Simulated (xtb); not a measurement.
# CH10B2NP (SMILES C[B@@H-]1[NH2+][BH2-][P@H2+]1) at GFN2-xTB

Aim: the energy change on altering one bond length of CH10B2NP at GFN2-xTB, from 2 runs. 

The results are computed with xtb 6.7.1.

15 further runs of the same task are left out: 15 set aside as unsound or not needed.

## Step 1: The structure to begin with

CH10B2NP: 15 atoms, total charge 0, spin state singlet. As SMILES, `C[B@@H-]1[NH2+][BH2-][P@H2+]1`. The coordinates come from a GFN2-xTB relaxation.

Bond lengths: C1–B2 1.617 Å, B2–N3 1.613 Å, N3–B4 1.609 Å, B2–P5 1.958 Å, B4–P5 1.944 Å, C1–H6 1.091 Å, C1–H7 1.088 Å, C1–H8 1.090 Å, B2–H9 1.189 Å, N3–H10 1.014 Å, N3–H11 1.013 Å, B4–H12 1.186 Å, B4–H13 1.187 Å, P5–H14 1.384 Å, P5–H15 1.383 Å. Some angles: C1–B2–N3 110.8°, C1–B2–P5 113.1°, N3–B2–P5 90.0°, B2–N3–B4 100.5°, N3–B4–P5 90.6°, B2–P5–B4 78.8°, C1–B2–H9 116.0°, N3–B2–H9 111.1°, P5–B2–H9 112.9°, B2–C1–H6 112.3°.

## Step 2: Energy and forces at GFN2-xTB

coord

```
$coord
     -0.580693940836      2.195823962293      2.811893576182  c
     -0.220360963393     -0.541085281264      1.502748008825  b
      2.300684864948     -0.596416462193     -0.208172229889  n
      1.090560946522     -1.023532360881     -2.964772419664  b
     -2.290858289100     -0.984396132840     -1.530715955469  p
     -0.544600171856      3.730810698804      1.435643834139  h
     -2.373722779665      2.329900030835      3.809914634381  h
      0.895767977595      2.583501276760      4.193793599337  h
     -0.299956227762     -2.311097255895      2.883476401783  h
      3.267204188649      1.053994746010     -0.092256429404  h
      3.515778763083     -1.989050129736      0.292397323263  h
      1.644250701037     -3.024147614500     -3.811672079676  h
      1.484190898281      0.714864495685     -4.325091770476  h
     -3.903418283027     -3.027719196875     -1.790175352380  h
     -3.984846581737      0.888530326538     -2.207030038212  h
$end
```

Command:

```bash
$ xtb coord --json --gfn2 --grad | tee coord.out
```

The log of the run:

```text
* xtb version 6.7.1
[...]
          :  # basis functions                  36          :
[...]
          :  # electrons                        30          :
[...]
          :  Hamiltonian                  GFN2-xTB          :
[...]
          :  net charge                          0          :
          :  unpaired electrons                  0          :
[...]
   *** convergence criteria satisfied after 12 iterations ***
[...]
         ::                     SUMMARY                     ::
         :::::::::::::::::::::::::::::::::::::::::::::::::::::
         :: total energy             -15.176381797596 Eh    ::
         :: gradient norm              0.000656792826 Eh/a0 ::
         :: HOMO-LUMO gap              5.538324918701 eV    ::
         ::.................................................::
         :: SCC energy               -15.342141065850 Eh    ::
         :: -> isotropic ES            0.060348338769 Eh    ::
         :: -> anisotropic ES          0.006811518925 Eh    ::
         :: -> anisotropic XC          0.005865914237 Eh    ::
         :: -> dispersion             -0.010132150683 Eh    ::
         :: repulsion energy           0.165759268254 Eh    ::
         :: add. restraining           0.000000000000 Eh    ::
         :: total charge              -0.000000000000 e     ::
         :::::::::::::::::::::::::::::::::::::::::::::::::::::
[...]
        15        2.0000           -0.3616572              -9.8412 (HOMO)
        16                         -0.1581275              -4.3029 (LUMO)
[...]
     #   Z          covCN         q      C6AA      α(0)
     1   6          3.678    -0.183    24.324     7.065
     2   5          3.606     0.212    18.625     7.070
     3   7          3.612    -0.266    26.880     7.700
     4   5          3.649     0.196    19.090     7.110
     5  15          4.117    -0.064   163.089    22.940
     6   1          0.924     0.011     2.868     2.648
     7   1          0.925     0.017     2.775     2.605
     8   1          0.925     0.010     2.888     2.658
     9   1          0.932    -0.121     6.373     3.947
    10   1          0.860     0.176     1.238     1.743
    11   1          0.860     0.171     1.269     1.764
    12   1          0.933    -0.121     6.367     3.945
    13   1          0.933    -0.121     6.363     3.944
    14   1          0.977     0.042     2.414     2.428
[...]
     #   Z sym  total        # sym  WBO       # sym  WBO       # sym  WBO
 ---------------------------------------------------------------------------
     1   6      3.968 --     8      0.984     7      0.984     6      0.983
                             2      0.972
     2   5      3.535 --     1      0.972     9      0.940     5      0.773
                             3      0.766
     3   7      3.514 --    11      0.959    10      0.955     4      0.775
                             2      0.766
     4   5      3.536 --    13      0.943    12      0.942     5      0.798
                             3      0.775
     5  15      3.575 --    15      0.915    14      0.913     4      0.798
                             2      0.773
     6   1      1.000 --     1      0.983
     7   1      1.000 --     1      0.984
     8   1      1.000 --     1      0.984
[...]
molecular dipole:
                 x           y           z       tot (Debye)
 q only:        0.271      -0.069       0.005
   full:        0.525       0.126       0.166       1.434
molecular quadrupole (traceless):
[...]
          | TOTAL ENERGY              -15.176381797596 Eh   |
          | GRADIENT NORM               0.000656792826 Eh/α |
          | HOMO-LUMO GAP               5.538324918701 eV   |
           -------------------------------------------------
[...]
```

Standard error:

```text
normal termination of xtb
```

Wall time 0.034 s (1 thread of Arm Neoverse N1, shared host).

## Step 3: The distorted shape at the same level

.CHRG

```
0
```

.UHF

```
0
```

in.coord

```
$coord angs
    -0.9323170     0.9978650     0.9029940  C
    -0.7416370    -0.4504450     0.2102240  B
     0.5924430    -0.4797250    -0.6951560  N
    -0.0479270    -0.7057450    -2.1538860  B
    -1.8372970    -0.6850350    -1.3950160  P
    -0.9132170     1.8101450     0.1747140  H
    -1.8811470     1.0688150     1.4311240  H
     0.4740200     1.3671300     2.2192600  H
    -0.7837570    -1.3870950     0.9408740  H
     1.1039030     0.3936350    -0.6338160  H
     1.2354430    -1.2166750    -0.4302660  H
     0.2450730    -1.7644250    -2.6020460  H
     0.1603730     0.2141750    -2.8737360  H
    -2.6906270    -1.7663150    -1.5323160  H
    -2.7337170     0.3060750    -1.7529060  H
$end
```

Command:

```bash
$ xtb in.coord --grad --gfn 2 --parallel 1 > xtb.out 2> xtb.err
```

The log of the run, cut to the lines that bear on the results:

```text
* xtb version 6.7.1
[...]
          :  # basis functions                  36          :
[...]
          :  # electrons                        30          :
[...]
          :  Hamiltonian                  GFN2-xTB          :
[...]
          :  net charge                          0          :
          :  unpaired electrons                  0          :
[...]
   *** convergence criteria satisfied after 13 iterations ***
[...]
         ::                     SUMMARY                     ::
         :::::::::::::::::::::::::::::::::::::::::::::::::::::
         :: total energy             -15.064566483703 Eh    ::
         :: gradient norm              0.074744448197 Eh/a0 ::
         :: HOMO-LUMO gap              2.832838269594 eV    ::
         ::.................................................::
         :: SCC energy               -15.213120099906 Eh    ::
         :: -> isotropic ES            0.060118126581 Eh    ::
         :: -> anisotropic ES          0.006699925106 Eh    ::
         :: -> anisotropic XC          0.007892877147 Eh    ::
         :: -> dispersion             -0.010887127133 Eh    ::
         :: repulsion energy           0.148553616203 Eh    ::
         :: add. restraining           0.000000000000 Eh    ::
         :: total charge               0.000000000000 e     ::
         :::::::::::::::::::::::::::::::::::::::::::::::::::::
[...]
        15        2.0000           -0.3664006              -9.9703 (HOMO)
        16                         -0.2622957              -7.1374 (LUMO)
[...]
molecular dipole:
                 x           y           z       tot (Debye)
 q only:       -0.189      -0.410      -0.671
   full:        0.013      -0.173      -0.480       1.298
molecular quadrupole (traceless):
[...]
          | TOTAL ENERGY              -15.064566483703 Eh   |
          | GRADIENT NORM               0.074744448197 Eh/α |
          | HOMO-LUMO GAP               2.832838269594 eV   |
           -------------------------------------------------
[...]
```

Standard error:

```text
normal termination of xtb
```

It took 0.034 s on 1 thread of Arm Neoverse N1, shared host.

## Step 4: Outcome

Level: GFN2-xTB.

| quantity | value |
| --- | --- |
| first shape: total energy | -15.17638 Eh |
| first shape: dipole moment | 1.43 D |
| first shape: HOMO energy | -9.84 eV |
| first shape: LUMO energy | -4.30 eV |
| first shape: HOMO–LUMO gap | 5.54 eV |
| first shape: dispersion energy | -26.60 kJ/mol |
| first shape: largest force on an atom | 0.022 eV/Å |
| first shape: mean polarisability (D4 model) | 80.0 bohr³ |
| distorted shape: total energy | -15.06457 Eh |
| distorted shape: dipole moment | 1.30 D |
| distorted shape: HOMO energy | -9.97 eV |
| distorted shape: LUMO energy | -7.14 eV |
| distorted shape: HOMO–LUMO gap | 2.83 eV |
| distorted shape: dispersion energy | -28.58 kJ/mol |
| distorted shape: largest force on an atom | 3.378 eV/Å |
| distorted shape: mean polarisability (D4 model) | 86.9 bohr³ |
| energy change with the C1–H8 bond stretched from 1.090 to 1.961 Å | 3.043 eV |

What this shows: With the C1–H8 bond stretched from 1.090 to 1.961 Å the energy rises by 3.04 eV (294 kJ/mol).
